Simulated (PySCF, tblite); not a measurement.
**C2H11GeNSi2: geometry, infrared bands and NMR shifts**

Aim: predict the infrared bands and NMR shifts of C2H11GeNSi2 (`[GeH3][NH][SiH2][C@@H]1C[SiH2]1`).

The runs use tblite 0.8.0 and PySCF 2.14.0, with density-fitted response routines of our own; the level of theory stands in each step. All values are computed, except where a source is named. Atoms are numbered from 0 throughout.

## 1. The molecule as given

17 atoms, charge 0, multiplicity 1; geometry from: force field or distance geometry start.

Bonds of the start (Å): Ge0–N1 1.86, N1–Si2 1.76, Si2–C3 1.86, C3–C4 1.50, C4–Si5 1.86, Si5–C3 1.85, Ge0–H6 1.55, Ge0–H7 1.56, Ge0–H8 1.56, N1–H9 1.04, Si2–H10 1.47, Si2–H11 1.46, C3–H12 1.11, C4–H13 1.09, C4–H14 1.11, Si5–H15 1.46, Si5–H16 1.47.

## 2. Relaxing the molecule with GFN2-xTB

The job: settings as JSON, then the geometry in Å.

```
{"job": {"kind": "relax", "xc": "GFN2-xTB", "basis": "xTB"}, "charge": 0, "multiplicity": 1}
Ge     2.656100    -0.139700     0.403700
N      1.539100    -1.520600    -0.150500
Si     0.015400    -0.909900    -0.778300
C     -0.867800     0.061300     0.539000
C     -2.367000     0.028300     0.503700
Si    -1.628600     1.640200    -0.054300
H      3.907900    -0.051100    -0.502500
H      1.869800     1.212000     0.429400
H      3.050900    -0.442400     1.883200
H      1.998900    -2.085600    -0.890900
H     -0.835300    -2.040100    -1.173800
H      0.154500    -0.017100    -1.926000
H     -0.356000     0.111200     1.523800
H     -2.967100     0.099500     1.410800
H     -2.834600    -0.592200    -0.295600
H     -1.767900     1.871300    -1.492900
H     -1.575500     2.787200     0.860200
```

Run with:

```sh
> OMP_NUM_THREADS=1 python probes_run.py task.json out
```

This one command runs all jobs of the session in turn.

Output:

```text
step      E/eV     max force
  0    -493.54324    1.721
  1    -493.66694    0.821
  2    -493.72250    0.708
  3    -493.81350    0.594
  4    -493.83308    0.408
  5    -493.86455    0.367
  6    -493.87591    0.379
  7    -493.90054    0.292
  8    -493.91228    0.271
  9    -493.92696    0.334
 10    -493.94132    0.315
 11    -493.95573    0.250
 12    -493.96747    0.246
 13    -493.97763    0.210
 14    -493.98588    0.191
 15    -493.99258    0.180
 16    -493.99777    0.168
 17    -494.00184    0.169
 18    -494.00626    0.216
 19    -494.01084    0.228
 20    -494.01463    0.183
 21    -494.01750    0.133
 22    -494.02048    0.120
 23    -494.02307    0.132
 24    -494.02520    0.097
 25    -494.02657    0.086
 26    -494.02772    0.096
 27    -494.02889    0.097
 28    -494.03006    0.103
 29    -494.03105    0.077
 30    -494.03189    0.070
 31    -494.03276    0.071
 32    -494.03363    0.074
 33    -494.03437    0.072
 34    -494.03505    0.061
 35    -494.03581    0.071
 36    -494.03666    0.076
 37    -494.03741    0.071
 38    -494.03793    0.056
 39    -494.03829    0.045
 40    -494.03858    0.046
 41    -494.03883    0.035
 42    -494.03903    0.038
 43    -494.03921    0.038
 44    -494.03942    0.033
 45    -494.03970    0.046
 46    -494.04000    0.046
 47    -494.04026    0.038
 48    -494.04045    0.032
 49    -494.04062    0.029
 50    -494.04079    0.034
 51    -494.04095    0.033
 52    -494.04111    0.031
 53    -494.04125    0.039
 54    -494.04142    0.040
 55    -494.04158    0.043
 56    -494.04171    0.030
 57    -494.04181    0.026
 58    -494.04191    0.027
 59    -494.04210    0.049
 60    -494.04245    0.075
 61    -494.04303    0.089
 62    -494.04378    0.074
 63    -494.04454    0.068
 64    -494.04523    0.072
 65    -494.04598    0.076
 66    -494.04693    0.065
 67    -494.04774    0.062
 68    -494.04787    0.159
 69    -494.04881    0.070
 70    -494.04935    0.075
 71    -494.05073    0.065
 72    -494.05169    0.073
 73    -494.05273    0.087
 74    -494.05384    0.073
 75    -494.05501    0.084
 76    -494.05672    0.093
 77    -494.05796    0.159
 78    -494.05864    0.105
 79    -494.06069    0.082
 80    -494.06310    0.079
 81    -494.06876    0.105
 82    -494.07073    0.111
 83    -494.07179    0.096
 84    -494.07337    0.091
 85    -494.07468    0.120
 86    -494.07714    0.123
 87    -494.07900    0.092
 88    -494.07977    0.058
 89    -494.08022    0.066
 90    -494.08053    0.053
 91    -494.08140    0.058
 92    -494.08256    0.071
 93    -494.08421    0.092
 94    -494.08552    0.080
 95    -494.08630    0.078
 96    -494.08667    0.040
 97    -494.08701    0.062
 98    -494.08750    0.054
 99    -494.08811    0.052
100    -494.08850    0.048
101    -494.08875    0.054
102    -494.08889    0.036
103    -494.08909    0.026
104    -494.08927    0.036
105    -494.08947    0.046
106    -494.08962    0.046
107    -494.08976    0.036
108    -494.08991    0.033
109    -494.09004    0.024
110    -494.09015    0.040
111    -494.09024    0.029
112    -494.09034    0.029
113    -494.09045    0.022
114    -494.09052    0.016
115    -494.09058    0.023
116    -494.09063    0.030
117    -494.09071    0.041
118    -494.09083    0.039
119    -494.09099    0.037
120    -494.09112    0.024
121    -494.09120    0.019
122    -494.09126    0.018
123    -494.09132    0.023
124    -494.09139    0.023
125    -494.09150    0.034
126    -494.09164    0.039
127    -494.09183    0.032
128    -494.09201    0.028
129    -494.09218    0.029
130    -494.09231    0.024
131    -494.09240    0.023
132    -494.09246    0.018
133    -494.09252    0.016
134    -494.09261    0.022
135    -494.09275    0.033
136    -494.09295    0.037
137    -494.09315    0.028
138    -494.09328    0.025
139    -494.09336    0.027
140    -494.09346    0.027
141    -494.09361    0.025
142    -494.09380    0.026
143    -494.09397    0.025
144    -494.09413    0.026
145    -494.09431    0.024
146    -494.09449    0.028
147    -494.09463    0.024
148    -494.09472    0.022
149    -494.09479    0.018
150    -494.09485    0.015
151    -494.09492    0.021
152    -494.09499    0.019
153    -494.09504    0.016
154    -494.09508    0.015
155    -494.09511    0.017
156    -494.09515    0.022
157    -494.09519    0.019
158    -494.09524    0.017
159    -494.09530    0.018
160    -494.09537    0.025
161    -494.09546    0.036
162    -494.09557    0.036
163    -494.09570    0.028
164    -494.09584    0.029
165    -494.09599    0.031
166    -494.09618    0.044
167    -494.09640    0.055
168    -494.09661    0.040
169    -494.09676    0.032
170    -494.09687    0.028
171    -494.09700    0.025
172    -494.09715    0.036
173    -494.09738    0.042
174    -494.09760    0.042
175    -494.09775    0.031
176    -494.09785    0.020
177    -494.09791    0.021
178    -494.09797    0.021
179    -494.09803    0.017
180    -494.09808    0.014
181    -494.09811    0.013
182    -494.09813    0.013
183    -494.09815    0.008
```

Step by step: (not every step is listed)

```csv
step,energy from step 0 (eV),largest force (eV/Å)
0,0.0000,1.7211
1,-0.1237,0.8207
2,-0.1793,0.7081
3,-0.2703,0.5941
4,-0.2898,0.4084
5,-0.3213,0.3666
6,-0.3327,0.3789
7,-0.3573,0.2917
8,-0.3690,0.2707
25,-0.4833,0.0859
42,-0.4958,0.0385
59,-0.4989,0.0495
76,-0.5135,0.0928
93,-0.5410,0.0918
110,-0.5469,0.0403
127,-0.5486,0.0321
144,-0.5509,0.0258
161,-0.5522,0.0355
178,-0.5547,0.0214
179,-0.5548,0.0165
180,-0.5548,0.0144
181,-0.5549,0.0129
182,-0.5549,0.0127
183,-0.5549,0.0083
```

Distances of close pairs at the start and the end, largest changes first:

```csv
bond,before (Å),after (Å),change (Å)
Ge0–H7,1.564,1.498,-0.066
Ge0–H8,1.561,1.503,-0.058
Ge0–N1,1.861,1.806,-0.054
Ge0–H6,1.548,1.498,-0.050
C3–Si5,1.850,1.890,+0.040
C3–C4,1.500,1.539,+0.039
C4–H14,1.115,1.082,-0.033
N1–H9,1.039,1.006,-0.032
```

The end geometry stands in the next job.

## 3. Vibrational analysis with GFN2-xTB

The job: settings as JSON, then the geometry in Å.

```
{"job": {"kind": "ir", "xc": "GFN2-xTB", "basis": "xTB"}, "charge": 0, "multiplicity": 1}
Ge     2.599641    -0.097273     0.527353
N      1.611668    -0.812830    -0.805006
Si    -0.088241    -1.159996    -0.792230
C     -0.856363     0.054337     0.409304
C     -2.390487     0.165215     0.471023
Si    -1.541074     1.745098    -0.084828
H      4.036043    -0.199632     0.114299
H      2.210589     1.337996     0.709026
H      2.393062    -0.819695     1.828522
H      2.128215    -1.296691    -1.520217
H     -0.339649    -2.555969    -0.383177
H     -0.564399    -0.966126    -2.169335
H     -0.384692     0.023320     1.389027
H     -2.835070     0.084050     1.453941
H     -2.925658    -0.437998    -0.249742
H     -1.619675     2.116082    -1.485906
H     -1.440908     2.832142     0.876960
```

Output:

```text
mode    cm-1     km/mol
  1      24.1      0.28
  2      49.7      1.02
  3      77.4      0.55
  4     119.7      1.38
  5     150.3      3.62
  6     185.3      1.94
  7     258.1     58.41
  8     289.9     10.89
  9     413.4      0.26
 10     457.4     34.28
 11     473.7     49.48
 12     510.0     88.38
 13     534.7    139.76
 14     557.8     24.62
 15     570.1     88.26
 16     605.6     56.63
 17     640.7     89.80
 18     727.6    335.88
 19     731.2     48.76
 20     733.6     67.01
 21     755.0    241.90
 22     773.6    503.07
 23     803.0    109.21
 24     807.8     93.31
 25     820.2    178.90
 26     852.6    112.33
 27     909.4     44.35
 28     920.8    193.99
 29    1009.8      8.70
 30    1037.9     19.99
 31    1111.2     75.36
 32    1149.8    159.85
 33    1222.0     62.38
 34    1450.4      0.21
 35    1937.8    148.27
 36    2002.1    426.35
 37    2036.8    510.93
 38    2130.4    468.65
 39    2193.3    266.47
 40    2329.3    288.82
 41    2358.7    324.64
 42    2971.4     53.11
 43    3050.2     28.38
 44    3057.4     41.04
 45    3468.3      1.82
```

Which atoms move in the most intense modes:

```csv
cm⁻¹,km/mol,atoms
728,335.9,"H15 35 %, H16 32 %"
774,503.1,"H6 28 %, H7 21 %, H8 18 %"
2002,426.4,"H7 47 %, H8 37 %, H6 14 %"
2037,510.9,"H6 61 %, H7 34 %"
2130,468.6,H10 92 %
2193,266.5,H11 92 %
2329,288.8,H16 96 %
2359,324.6,H15 96 %
```

## 4. Shielding tensors: PBE0/pcSseg-1

The job, as its differences from that of step 3:

```diff
@@ -1,2 +1,2 @@
-{"job": {"kind": "ir", "xc": "GFN2-xTB", "basis": "xTB"}, "charge": 0, "multiplicity": 1}
+{"job": {"kind": "nmr", "xc": "PBE0", "basis": "pcSseg-1"}, "charge": 0, "multiplicity": 1}
 Ge     2.599641    -0.097273     0.527353
```

Method: GIAO PBE0/pcSseg-1 NMR shielding, non-relativistic, gas phase.

Output:

```text
coarse grid: 62912 points
cycle   1  E = -2792.5117533902  dE = -2.053e-01  |g| = 1.000e+00  |ddm| = 3.852e+00
cycle   2  E = -2792.3926718910  dE =  1.191e-01  |g| = 1.180e+00  |ddm| = 1.489e+00
cycle   3  E = -2792.6151741049  dE = -2.225e-01  |g| = 1.767e-01  |ddm| = 1.105e+00
cycle   4  E = -2792.6223875492  dE = -7.213e-03  |g| = 5.784e-02  |ddm| = 2.094e-01
cycle   5  E = -2792.6228388291  dE = -4.513e-04  |g| = 7.085e-03  |ddm| = 4.518e-02
cycle   6  E = -2792.6228469140  dE = -8.085e-06  |g| = 2.858e-03  |ddm| = 9.437e-03
final grid: 129392 points
cycle   7  E = -2792.6228435680  dE =  2.480e-06  |g| = 4.222e-03  |ddm| = 7.346e-03
cycle   8  E = -2792.6228370428  dE =  6.525e-06  |g| = 6.541e-03  |ddm| = 1.039e-02
cycle   9  E = -2792.6228481981  dE = -1.116e-05  |g| = 3.602e-04  |ddm| = 6.362e-03
cycle  10  E = -2792.6228482280  dE = -2.987e-08  |g| = 5.079e-05  |ddm| = 3.422e-04
cycle  11  E = -2792.6228482286  dE = -5.857e-10  |g| = 5.338e-06  |ddm| = 4.743e-05
converged SCF energy = -2792.6228482286

GIAO shielding tensors (ppm)
atom      isotropic    diamagn.    paramagn.     s11        s22        s33       span
  0 Ge    1484.399    2756.358   -1271.959   1343.026   1449.765   1660.407    317.381
  1 N      279.955     325.513     -45.557    245.070    259.992    334.804     89.734
  2 Si     374.861     881.360    -506.499    342.967    349.301    432.315     89.348
  3 C      196.234     259.720     -63.486    172.502    198.361    217.839     45.337
  4 C      192.329     253.075     -60.746    169.300    193.175    214.513     45.214
  5 Si     498.696     881.853    -383.157    377.585    408.362    710.142    332.557
  6 H       27.340      28.588      -1.248     20.538     22.264     39.217     18.678
  7 H       27.062      30.521      -3.459     19.386     24.223     37.577     18.191
  8 H       27.105      29.663      -2.557     20.354     22.730     38.232     17.879
  9 H       32.781      31.414       1.367     21.554     29.393     47.394     25.841
 10 H       26.250      30.031      -3.781     21.857     24.915     31.977     10.120
 11 H       27.098      30.928      -3.830     23.502     25.705     32.089      8.587
 12 H       31.518      35.387      -3.869     24.041     30.130     40.382     16.341
 13 H       30.817      30.120       0.696     24.692     26.591     41.167     16.475
 14 H       31.308      30.825       0.483     25.081     28.156     40.686     15.605
 15 H       29.156      30.509      -1.353     23.900     26.777     36.791     12.891
 16 H       28.883      30.176      -1.293     23.659     26.052     36.938     13.279
```

It took 28 s on 1 thread of AMD EPYC 7R43, shared host; peak memory 1 GiB.

Shifts follow as δ = σ(reference) − σ, with reference shieldings (ppm) from runs at the same level and on the same kind of geometry: ¹H TMS 31.72, ¹³C TMS 186.9, ²⁹Si TMS 349.2, ¹⁵N NH3 267.7, ⁷³Ge GeMe4 1331. The references are single molecules in the gas phase, so shifts against H2O, NH3, PH3, H3PO4 or CFCl3 are not on the usual liquid scales and can be off by tens of ppm. Atoms listed in one row are averaged.

```csv
atoms,environment,σ (ppm),δ (ppm)
C4,three-membered-ring carbon,192.3,-5.4
C3,three-membered-ring carbon,196.2,-9.3
H10,"hydrogen on a silicon bonded to C, N",26.25,5.47
H11,"hydrogen on a silicon bonded to C, N",27.10,4.62
"H6, H7, H8",hydrogen on a germanium bonded to N,27.17,4.55
H16,"hydrogen on a silicon bonded to 2 C, in a 3-membered ring",28.88,2.83
H15,"hydrogen on a silicon bonded to 2 C, in a 3-membered ring",29.16,2.56
H13,hydrogen on a three-membered-ring carbon,30.82,0.90
H14,hydrogen on a three-membered-ring carbon,31.31,0.41
H12,hydrogen on a three-membered-ring carbon,31.52,0.20
H9,"hydrogen on a nitrogen bonded to Ge, Si",32.78,-1.06
Ge0,"germanium bonded to N, 3 H",1484,-153
N1,"nitrogen bonded to Ge, Si, H",280.0,-12.2
Si2,"silicon bonded to C, N, 2 H",374.9,-25.7
Si5,"silicon bonded to 2 C, 2 H, in a 3-membered ring",498.7,-149.5
```

The run also stored atomic charges by several schemes (e):

```csv
atoms,Mulliken,IAO,Hirshfeld,ESP fit
Ge0,0.44,0.63,0.35,0.42
N1,-0.88,-0.91,-0.34,-0.84
Si2,0.87,0.91,0.35,0.56
C3,-0.78,-0.65,-0.20,-0.11
C4,-0.40,-0.51,-0.17,-0.72
Si5,0.51,0.64,0.31,0.31
```

Mayer bond orders: Ge0–N1 0.88, N1–Si2 0.97, Si2–C3 0.86, C3–C4 0.89, C4–Si5 0.96, Si5–C3 0.93.

Ring of atoms C3, C4, Si5: NICS(0) -28.9, NICS(1) -8.2, NICS(1)zz -16.7 ppm (means of both faces).

In rings of three or four atoms NICS is ruled by the nearby σ bonds, so it says little on aromaticity.

## 5. What came out

| quantity | value |
| --- | --- |
| strongest single infrared mode (GFN2-xTB) | 2037 cm⁻¹, 511 km/mol |
| zero-point energy (GFN2-xTB) | 70.4 kcal/mol |
| ¹³C shifts against TMS (PBE0/pcSseg-1) | -5.4, -9.3 ppm |
| ¹H shifts against TMS (PBE0/pcSseg-1, means over atoms taken as alike) | 5.47, 4.62, 4.55, 2.83, 2.56, 0.90, 0.41, 0.20, -1.06 ppm |
| ⁷³Ge shifts against GeMe4 (PBE0/pcSseg-1) | -153 ppm |
| ¹⁵N shifts against NH3 (PBE0/pcSseg-1) | -12.2 ppm |
| ²⁹Si shifts against TMS (PBE0/pcSseg-1) | -25.7, -149.5 ppm |

In words: Relaxing lowered the energy by 0.555 eV in 183 steps; the close pair that moved most is Ge0–H7, from 1.564 to 1.498 Å. No mode is imaginary among the 45: a minimum at this level. The strongest single mode, at 2037 cm⁻¹, moves mainly H6 and H7. Unscaled tight-binding wavenumbers are off by several per cent, some by more. Its intensities can rank the bands wrongly. Spin-orbit coupling is left out, which matters for shieldings and couplings at and beside the heavy atoms.
